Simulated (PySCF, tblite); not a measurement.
# C₈H₉NS: Lewis adducts, NMR shifts, part 4 of 4

tblite 0.8.0 and PySCF 2.14.0. Atoms count from 0. Earlier steps stand in the parts before.

## (18) NMR shifts: GIAO PBE0/pcSseg-1

What the job is given:

```
{"job": {"kind": "nmr", "xc": "PBE0", "basis": "pcSseg-1", "pop": false}, "charge": 0, "multiplicity": 1}
C      2.176168     0.981328    -1.055942
C      2.397322    -0.259697    -0.243339
S      3.909106    -0.911725    -0.049310
N      1.323236    -0.860767     0.318208
C     -0.033093    -0.479200     0.322802
C     -0.435847     0.831531     0.603428
C     -1.790668     1.155690     0.615079
C     -2.755617     0.178020     0.375954
C     -2.355847    -1.134645     0.124629
C     -1.003605    -1.462706     0.092019
H      2.231376     1.873386    -0.412502
H      1.197168     0.983997    -1.557653
H      2.979927     1.063845    -1.795903
H      1.546165    -1.748546     0.760924
H      0.308784     1.592608     0.837206
H     -2.093894     2.182371     0.832948
H     -3.816587     0.436078     0.393872
H     -3.102568    -1.910609    -0.058962
H     -0.688460    -2.486479    -0.124405
```

With the program's defaults for keys left out, this is: GIAO PBE0/pcSseg-1 NMR shielding, non-relativistic, gas phase.

What it wrote:

```text
coarse grid: 16960 points
cycle   1  E = -762.4403809442  dE =  1.651e+00  |g| = 5.096e-01  |ddm| = 4.292e+00
cycle   2  E = -762.2709349923  dE =  1.694e-01  |g| = 9.544e-01  |ddm| = 1.773e+00
cycle   3  E = -762.5128281264  dE = -2.419e-01  |g| = 1.833e-01  |ddm| = 1.241e+00
cycle   4  E = -762.5212288365  dE = -8.401e-03  |g| = 4.335e-02  |ddm| = 2.413e-01
cycle   5  E = -762.5216853856  dE = -4.565e-04  |g| = 1.410e-02  |ddm| = 6.587e-02
cycle   6  E = -762.5217350808  dE = -4.970e-05  |g| = 4.348e-03  |ddm| = 1.811e-02
cycle   7  E = -762.5217394817  dE = -4.401e-06  |g| = 1.594e-03  |ddm| = 6.018e-03
final grid: 160752 points
cycle   8  E = -762.5817349963  dE = -4.569e-05  |g| = 1.177e-02  |ddm| = 6.222e-02
cycle   9  E = -762.5816725102  dE =  6.249e-05  |g| = 1.889e-02  |ddm| = 3.477e-02
cycle  10  E = -762.5817697567  dE = -9.725e-05  |g| = 3.423e-03  |ddm| = 2.510e-02
cycle  11  E = -762.5817728558  dE = -3.099e-06  |g| = 5.104e-04  |ddm| = 4.105e-03
cycle  12  E = -762.5817729084  dE = -5.259e-08  |g| = 2.707e-04  |ddm| = 7.389e-04
cycle  13  E = -762.5817729276  dE = -1.913e-08  |g| = 5.865e-05  |ddm| = 3.276e-04
cycle  14  E = -762.5817729285  dE = -9.454e-10  |g| = 1.552e-05  |ddm| = 9.423e-05
converged SCF energy = -762.5817729285

GIAO shielding tensors (ppm)
atom      isotropic    diamagn.    paramagn.     s11        s22        s33       span
  0 C      153.845     249.975     -96.130    135.003    147.863    178.670     43.667
  1 C      -25.801     253.286    -279.087   -183.021    -18.027    123.645    306.666
  2 S       84.085    1055.036    -970.951   -290.929     60.330    482.855    773.784
  3 N       77.591     329.642    -252.052    -35.064    104.367    163.470    198.534
  4 C       41.366     257.066    -215.700    -59.403     41.868    141.634    201.037
  5 C       54.320     252.472    -198.152    -41.503     35.163    169.301    210.804
  6 C       49.503     253.670    -204.167    -61.030     34.612    174.928    235.959
  7 C       53.061     254.365    -201.304    -55.359     37.523    177.020    232.379
  8 C       48.870     253.732    -204.863    -61.795     33.779    174.626    236.420
  9 C       56.830     252.121    -195.291    -37.121     44.423    163.188    200.309
 10 H       28.701      29.625      -0.924     24.482     28.033     33.588      9.105
 11 H       29.008      31.639      -2.631     24.124     31.021     31.879      7.756
 12 H       28.580      28.152       0.427     23.801     28.914     33.024      9.224
 13 H       22.937      34.085     -11.148     16.570     25.307     26.934     10.364
 14 H       24.127      33.429      -9.302     19.857     23.093     29.429      9.572
 15 H       23.757      29.980      -6.223     20.346     24.089     26.835      6.489
 16 H       23.924      28.796      -4.872     20.723     24.730     26.319      5.596
 17 H       23.722      28.880      -5.158     20.360     24.333     26.473      6.113
 18 H       24.198      31.878      -7.680     20.235     23.793     28.566      8.331
```

It took 37 s on 1 thread of Arm Neoverse V1, shared host; peak memory 1.2 GiB.

No reference compound was run at this level, so shieldings alone are listed. Atoms listed in one row are averaged.

```
        atoms                            environment  σ (ppm)
           C1                    thiocarbonyl carbon    -25.8
           C4       aromatic carbon bearing nitrogen     41.4
       C6, C8                            aromatic CH     49.2
           C7                            aromatic CH     53.1
       C5, C9                            aromatic CH     55.6
           C0                          methyl carbon    153.8
          H13  hydrogen on a thioamide-type nitrogen    22.94
     H15, H17             hydrogen on an aromatic CH    23.74
          H16             hydrogen on an aromatic CH    23.92
     H14, H18             hydrogen on an aromatic CH    24.16
H10, H11, H12            hydrogen on a methyl carbon    28.76
           S2                          thione sulfur       84
           N3                thioamide-type nitrogen     77.6
```

Ring of atoms C4, C5, C6, C7, C8, C9: NICS(0) -9.0, NICS(1) -10.9, NICS(1)zz -27.4 ppm (means of both faces).

## (19) NMR shifts (C₈H₁₀NS−): GIAO PBE0/pcSseg-1

What the job is given:

```
{"job": {"kind": "nmr", "xc": "PBE0", "basis": "pcSseg-1", "pop": false}, "charge": -1, "multiplicity": 1}
C      2.563212     0.961533    -1.101021
C      2.357656    -0.026676     0.045146
S      3.779229    -1.130270     0.277953
N      1.158809    -0.835433    -0.183445
C     -0.114943    -0.491476     0.116934
C     -0.486740     0.821426     0.502419
C     -1.811219     1.131411     0.796457
C     -2.823124     0.172014     0.721901
C     -2.468259    -1.128549     0.342786
C     -1.153764    -1.457383     0.047442
H      1.673291     1.596042    -1.274385
H      2.786287     0.404368    -2.023988
H      3.424382     1.609397    -0.879979
H      1.386617    -1.819612    -0.281430
H      0.277393     1.596225     0.568347
H     -2.056323     2.156591     1.091777
H     -3.859875     0.427283     0.953289
H     -3.236140    -1.906036     0.278115
H     -0.896620    -2.480110    -0.242915
H      2.194338     0.548631     0.978169
```

Level: GIAO PBE0/pcSseg-1 NMR shielding, non-relativistic, gas phase.

What it wrote:

```text
coarse grid: 17576 points
cycle   1  E = -763.0478120836  dE =  1.422e+00  |g| = 5.756e-01  |ddm| = 4.332e+00
cycle   2  E = -763.0510711147  dE = -3.259e-03  |g| = 6.223e-01  |ddm| = 2.099e+00
cycle   3  E = -763.1560988813  dE = -1.050e-01  |g| = 9.135e-02  |ddm| = 1.134e+00
cycle   4  E = -763.1570022634  dE = -9.034e-04  |g| = 7.105e-02  |ddm| = 1.972e-01
cycle   5  E = -763.1583506738  dE = -1.348e-03  |g| = 9.126e-03  |ddm| = 8.490e-02
cycle   6  E = -763.1583660792  dE = -1.541e-05  |g| = 4.660e-03  |ddm| = 1.333e-02
cycle   7  E = -763.1583714987  dE = -5.420e-06  |g| = 6.834e-04  |ddm| = 5.935e-03
final grid: 166128 points
cycle   8  E = -763.2194213809  dE = -5.353e-05  |g| = 9.959e-03  |ddm| = 5.627e-02
cycle   9  E = -763.2194047087  dE =  1.667e-05  |g| = 1.277e-02  |ddm| = 2.678e-02
cycle  10  E = -763.2194464422  dE = -4.173e-05  |g| = 1.747e-03  |ddm| = 1.775e-02
cycle  11  E = -763.2194472181  dE = -7.759e-07  |g| = 4.659e-04  |ddm| = 2.675e-03
cycle  12  E = -763.2194472646  dE = -4.649e-08  |g| = 1.712e-04  |ddm| = 5.805e-04
cycle  13  E = -763.2194472713  dE = -6.722e-09  |g| = 5.490e-05  |ddm| = 2.279e-04
cycle  14  E = -763.2194472720  dE = -7.522e-10  |g| = 1.851e-05  |ddm| = 8.692e-05
converged SCF energy = -763.2194472720

GIAO shielding tensors (ppm)
atom      isotropic    diamagn.    paramagn.     s11        s22        s33       span
  0 C      154.017     248.222     -94.205    135.740    142.084    184.227     48.488
  1 C      125.709     238.325    -112.616     99.675    129.185    148.266     48.591
  2 S      486.665    1056.268    -569.603    153.796    397.189    909.011    755.214
  3 N      111.142     326.563    -215.421     71.933     85.464    176.030    104.096
  4 C       31.867     250.614    -218.747    -42.363    -10.652    148.616    190.979
  5 C       73.264     254.139    -180.875    -13.049     60.671    172.171    185.220
  6 C       51.090     252.264    -201.173    -62.604     46.863    169.013    231.617
  7 C       73.954     254.057    -180.103    -24.302     76.206    169.959    194.261
  8 C       52.458     252.586    -200.128    -59.651     49.005    168.019    227.670
  9 C       68.439     253.285    -184.846    -16.231     69.419    152.130    168.361
 10 H       29.520      31.948      -2.428     23.453     29.700     35.407     11.954
 11 H       30.418      30.379       0.039     28.435     28.755     34.063      5.628
 12 H       30.284      29.754       0.530     26.286     28.423     36.143      9.857
 13 H       26.936      35.212      -8.276     17.454     30.648     32.705     15.251
 14 H       25.033      33.731      -8.698     20.145     23.980     30.974     10.829
 15 H       24.552      30.549      -5.997     21.535     24.652     27.470      5.935
 16 H       25.493      29.891      -4.399     22.552     26.908     27.017      4.465
 17 H       24.667      29.513      -4.847     21.633     25.214     27.153      5.520
 18 H       25.240      32.526      -7.286     21.082     24.848     29.791      8.709
 19 H       26.841      30.157      -3.316     22.265     26.833     31.425      9.161
```

Wall time 40 s (1 thread of Arm Neoverse V1, shared host); peak memory 1.3 GiB.

No reference compound was run at this level, so shieldings alone are listed. Atoms listed in one row are averaged.

```
        atoms                             environment  σ (ppm)
           C4                 carbon bonded to 2 C, N     31.9
       C6, C8                 carbon bonded to 2 C, H     51.8
       C5, C9                 carbon bonded to 2 C, H     70.9
           C7                 carbon bonded to 2 C, H     74.0
           C1             carbon bonded to C, N, S, H    125.7
           C0                 carbon bonded to C, 3 H    154.0
     H15, H17      hydrogen on a carbon bonded to 2 C    24.61
     H14, H18      hydrogen on a carbon bonded to 2 C    25.14
          H16      hydrogen on a carbon bonded to 2 C    25.49
          H19  hydrogen on a carbon bonded to C, N, S    26.84
          H13    hydrogen on a nitrogen bonded to 2 C    26.94
H10, H11, H12        hydrogen on a carbon bonded to C    30.07
           S2                      sulfur bonded to C      487
           N3               nitrogen bonded to 2 C, H    111.1
```

Ring of atoms C4, C5, C6, C7, C8, C9: NICS(0) -7.2, NICS(1) -9.0, NICS(1)zz -20.9 ppm (means of both faces).

## (20) NMR shifts (C8H10NOS−): GIAO PBE0/pcSseg-1

What the job is given:

```
{"job": {"kind": "nmr", "xc": "PBE0", "basis": "pcSseg-1", "pop": false}, "charge": -1, "multiplicity": 1}
C      2.651603     1.002515    -0.042752
C      2.324184    -0.279879    -0.805771
S      3.733538    -1.421468    -0.880865
N      1.225507    -0.996530    -0.149274
C     -0.071958    -0.624322    -0.001224
C     -0.628855     0.535587    -0.594156
C     -1.963884     0.866114    -0.386811
C     -2.807835     0.072580     0.394877
C     -2.273510    -1.085837     0.967994
C     -0.941683    -1.428988     0.778481
H      2.961489     0.751734     0.980527
H      1.784527     1.683591     0.001148
H      3.480778     1.513104    -0.550761
H      1.512856    -1.908373     0.183174
H     -0.006136     1.143268    -1.249139
H     -2.358523     1.768892    -0.864044
H     -3.855189     0.344033     0.547299
H     -2.906873    -1.735337     1.580729
H     -0.539990    -2.335435     1.241032
O      1.925909     0.107238    -2.118397
H      2.333639    -0.571790    -2.673494
```

Method: GIAO PBE0/pcSseg-1 NMR shielding, non-relativistic, gas phase.

What it wrote:

```text
coarse grid: 18664 points
cycle   1  E = -838.1331474809  dE =  1.682e+00  |g| = 8.161e-01  |ddm| = 4.456e+00
cycle   2  E = -838.0773345636  dE =  5.581e-02  |g| = 1.043e+00  |ddm| = 2.125e+00
cycle   3  E = -838.2908027610  dE = -2.135e-01  |g| = 1.530e-01  |ddm| = 1.137e+00
cycle   4  E = -838.2958094939  dE = -5.007e-03  |g| = 5.801e-02  |ddm| = 2.349e-01
cycle   5  E = -838.2964306888  dE = -6.212e-04  |g| = 2.613e-02  |ddm| = 7.596e-02
cycle   6  E = -838.2965938530  dE = -1.632e-04  |g| = 4.589e-03  |ddm| = 3.138e-02
cycle   7  E = -838.2965981162  dE = -4.263e-06  |g| = 2.167e-03  |ddm| = 6.633e-03
final grid: 177336 points
cycle   8  E = -838.3734107252  dE = -5.573e-05  |g| = 1.209e-02  |ddm| = 5.859e-02
cycle   9  E = -838.3733843228  dE =  2.640e-05  |g| = 1.657e-02  |ddm| = 2.628e-02
cycle  10  E = -838.3734429764  dE = -5.865e-05  |g| = 1.815e-03  |ddm| = 1.568e-02
cycle  11  E = -838.3734437282  dE = -7.518e-07  |g| = 3.374e-04  |ddm| = 2.051e-03
cycle  12  E = -838.3734437529  dE = -2.462e-08  |g| = 1.219e-04  |ddm| = 4.599e-04
cycle  13  E = -838.3734437556  dE = -2.692e-09  |g| = 4.418e-05  |ddm| = 1.236e-04
cycle  14  E = -838.3734437560  dE = -4.011e-10  |g| = 8.028e-06  |ddm| = 4.851e-05
converged SCF energy = -838.3734437560

GIAO shielding tensors (ppm)
atom      isotropic    diamagn.    paramagn.     s11        s22        s33       span
  0 C      151.440     245.628     -94.188    126.571    144.440    183.310     56.739
  1 C       87.353     230.645    -143.292     65.032     92.772    104.255     39.223
  2 S      369.366    1057.643    -688.278      3.334    179.639    925.124    921.789
  3 N      110.281     327.256    -216.976     77.072     85.369    168.401     91.329
  4 C       32.673     250.226    -217.553    -49.342     -0.901    148.263    197.605
  5 C       67.767     253.101    -185.334    -19.315     47.945    174.671    193.986
  6 C       51.883     252.457    -200.575    -61.071     47.320    169.399    230.470
  7 C       73.528     253.946    -180.418    -25.496     75.386    170.694    196.189
  8 C       52.806     252.534    -199.728    -59.418     49.617    168.219    227.636
  9 C       68.145     253.675    -185.530    -17.660     68.846    153.248    170.909
 10 H       30.122      29.728       0.394     26.961     28.351     35.055      8.094
 11 H       28.804      30.831      -2.027     23.271     29.839     33.302     10.032
 12 H       29.557      29.435       0.123     26.189     28.220     34.263      8.074
 13 H       25.509      35.597     -10.088     15.200     29.423     31.904     16.704
 14 H       24.059      31.824      -7.765     18.550     22.631     30.995     12.445
 15 H       24.549      30.493      -5.944     21.488     24.616     27.542      6.053
 16 H       25.453      29.973      -4.519     22.510     26.902     26.948      4.438
 17 H       24.628      29.550      -4.922     21.607     25.180     27.096      5.489
 18 H       25.298      32.634      -7.336     21.208     24.795     29.892      8.684
 19 O      182.931     388.680    -205.749     72.311    196.624    279.858    207.547
 20 H       29.364      33.314      -3.950     21.371     29.079     37.643     16.273
```

It took 50 s on 1 thread of Arm Neoverse V1, shared host; peak memory 1.3 GiB.

No reference compound was run at this level, so shieldings alone are listed. Atoms listed in one row are averaged.

```
        atoms                           environment  σ (ppm)
           C4               carbon bonded to 2 C, N     32.7
       C6, C8               carbon bonded to 2 C, H     52.3
       C5, C9               carbon bonded to 2 C, H     68.0
           C7               carbon bonded to 2 C, H     73.5
           C1           carbon bonded to C, N, O, S     87.4
           C0               carbon bonded to C, 3 H    151.4
     H15, H17    hydrogen on a carbon bonded to 2 C    24.59
     H14, H18    hydrogen on a carbon bonded to 2 C    24.68
          H16    hydrogen on a carbon bonded to 2 C    25.45
          H13  hydrogen on a nitrogen bonded to 2 C    25.51
          H20     hydrogen on an oxygen bonded to C    29.36
H10, H11, H12      hydrogen on a carbon bonded to C    29.49
           S2                    sulfur bonded to C      369
           N3             nitrogen bonded to 2 C, H    110.3
          O19                 oxygen bonded to C, H    182.9
```

Ring of atoms C4, C5, C6, C7, C8, C9: NICS(0) -7.4, NICS(1) -9.3, NICS(1)zz -21.8 ppm (means of both faces).

## (21) Spectra of the species

What the job is given:

```
{"job": {"kind": "la", "atoms": [1], "partners": ["H-", "OH-"], "geom": {"xc": "PBE0", "basis": "ma-def2-SVP", "d3": "d3bj", "grid": 1}, "level": {"xc": "wB97X", "basis": "ma-def2-SVP", "d3": "d3bj", "solvents": ["dichloromethane"]}, "spectra": true}, "charge": 0, "multiplicity": 1}
C      2.176168     0.981328    -1.055942
C      2.397322    -0.259697    -0.243339
S      3.909106    -0.911725    -0.049310
N      1.323236    -0.860767     0.318208
C     -0.033093    -0.479200     0.322802
C     -0.435847     0.831531     0.603428
C     -1.790668     1.155690     0.615079
C     -2.755617     0.178020     0.375954
C     -2.355847    -1.134645     0.124629
C     -1.003605    -1.462706     0.092019
H      2.231376     1.873386    -0.412502
H      1.197168     0.983997    -1.557653
H      2.979927     1.063845    -1.795903
H      1.546165    -1.748546     0.760924
H      0.308784     1.592608     0.837206
H     -2.093894     2.182371     0.832948
H     -3.816587     0.436078     0.393872
H     -3.102568    -1.910609    -0.058962
H     -0.688460    -2.486479    -0.124405
```

What it wrote:

```text
nmr CC(=S)Nc1ccccc1 +0: GIAO PBE0/pcSseg-1 NMR shielding, non-relativistic, gas phase
nmr C[C@H]([S-])Nc1ccccc1 -1: GIAO PBE0/pcSseg-1 NMR shielding, non-relativistic, gas phase
nmr C[C@@](O)([S-])Nc1ccccc1 -1: GIAO PBE0/pcSseg-1 NMR shielding, non-relativistic, gas phase
```

Wall time 2.1 min (1 thread of Arm Neoverse V1, shared host); peak memory 1.3 GiB.

This step only lists the spectra that were run on the species above.

## (22) Summary of results

The summary covers parts 1 to 4.

| quantity | value |
| --- | --- |
| strongest single infrared mode (GFN2-xTB) | 1488 cm⁻¹, 427 km/mol |
| zero-point energy (GFN2-xTB) | 93.3 kcal/mol |
| point group | C1 |
| rotational constants (main isotopes) | 3.30, 0.58, 0.52 GHz |
| binding enthalpy (−ΔH), H- (wB97X-D3(BJ)/ma-def2-SVP) | 283.2 kJ/mol |
| binding enthalpy (−ΔH), OH- (wB97X-D3(BJ)/ma-def2-SVP) | 245.7 kJ/mol |
| shieldings of C, H (PBE0/pcSseg-1, a mean where the table joins atoms) | C1 -25.8, C4 41.4, C6 49.2, C7 53.1, C5 55.6, C0 153.8, H13 22.9, H15 23.7 ppm and more |

In words: No mode is imaginary among the 51: a minimum at this level. The strongest single mode, at 1488 cm⁻¹, is spread over many atoms; the largest shares are those of N3, C4. GFN2-xTB is a fitted tight-binding method: band positions and strengths are rough. Its intensities can rank the bands wrongly. The optimisation took 5 steps and gained 0.062 eV; among the close pairs (by a distance rule), C5–H14 changed most, from 1.077 to 1.090 Å (PBE0/ma-def2-SVP). At wB97X-D3(BJ)/ma-def2-SVP the binding enthalpy (−ΔH) runs from 245.7 kJ/mol (OH-) to 283.2 kJ/mol (H-). At PBE0/pcSseg-1: NICS(1)zz of -27 ppm above the planar ring from C4 marks a diatropic (aromatic) ring current.
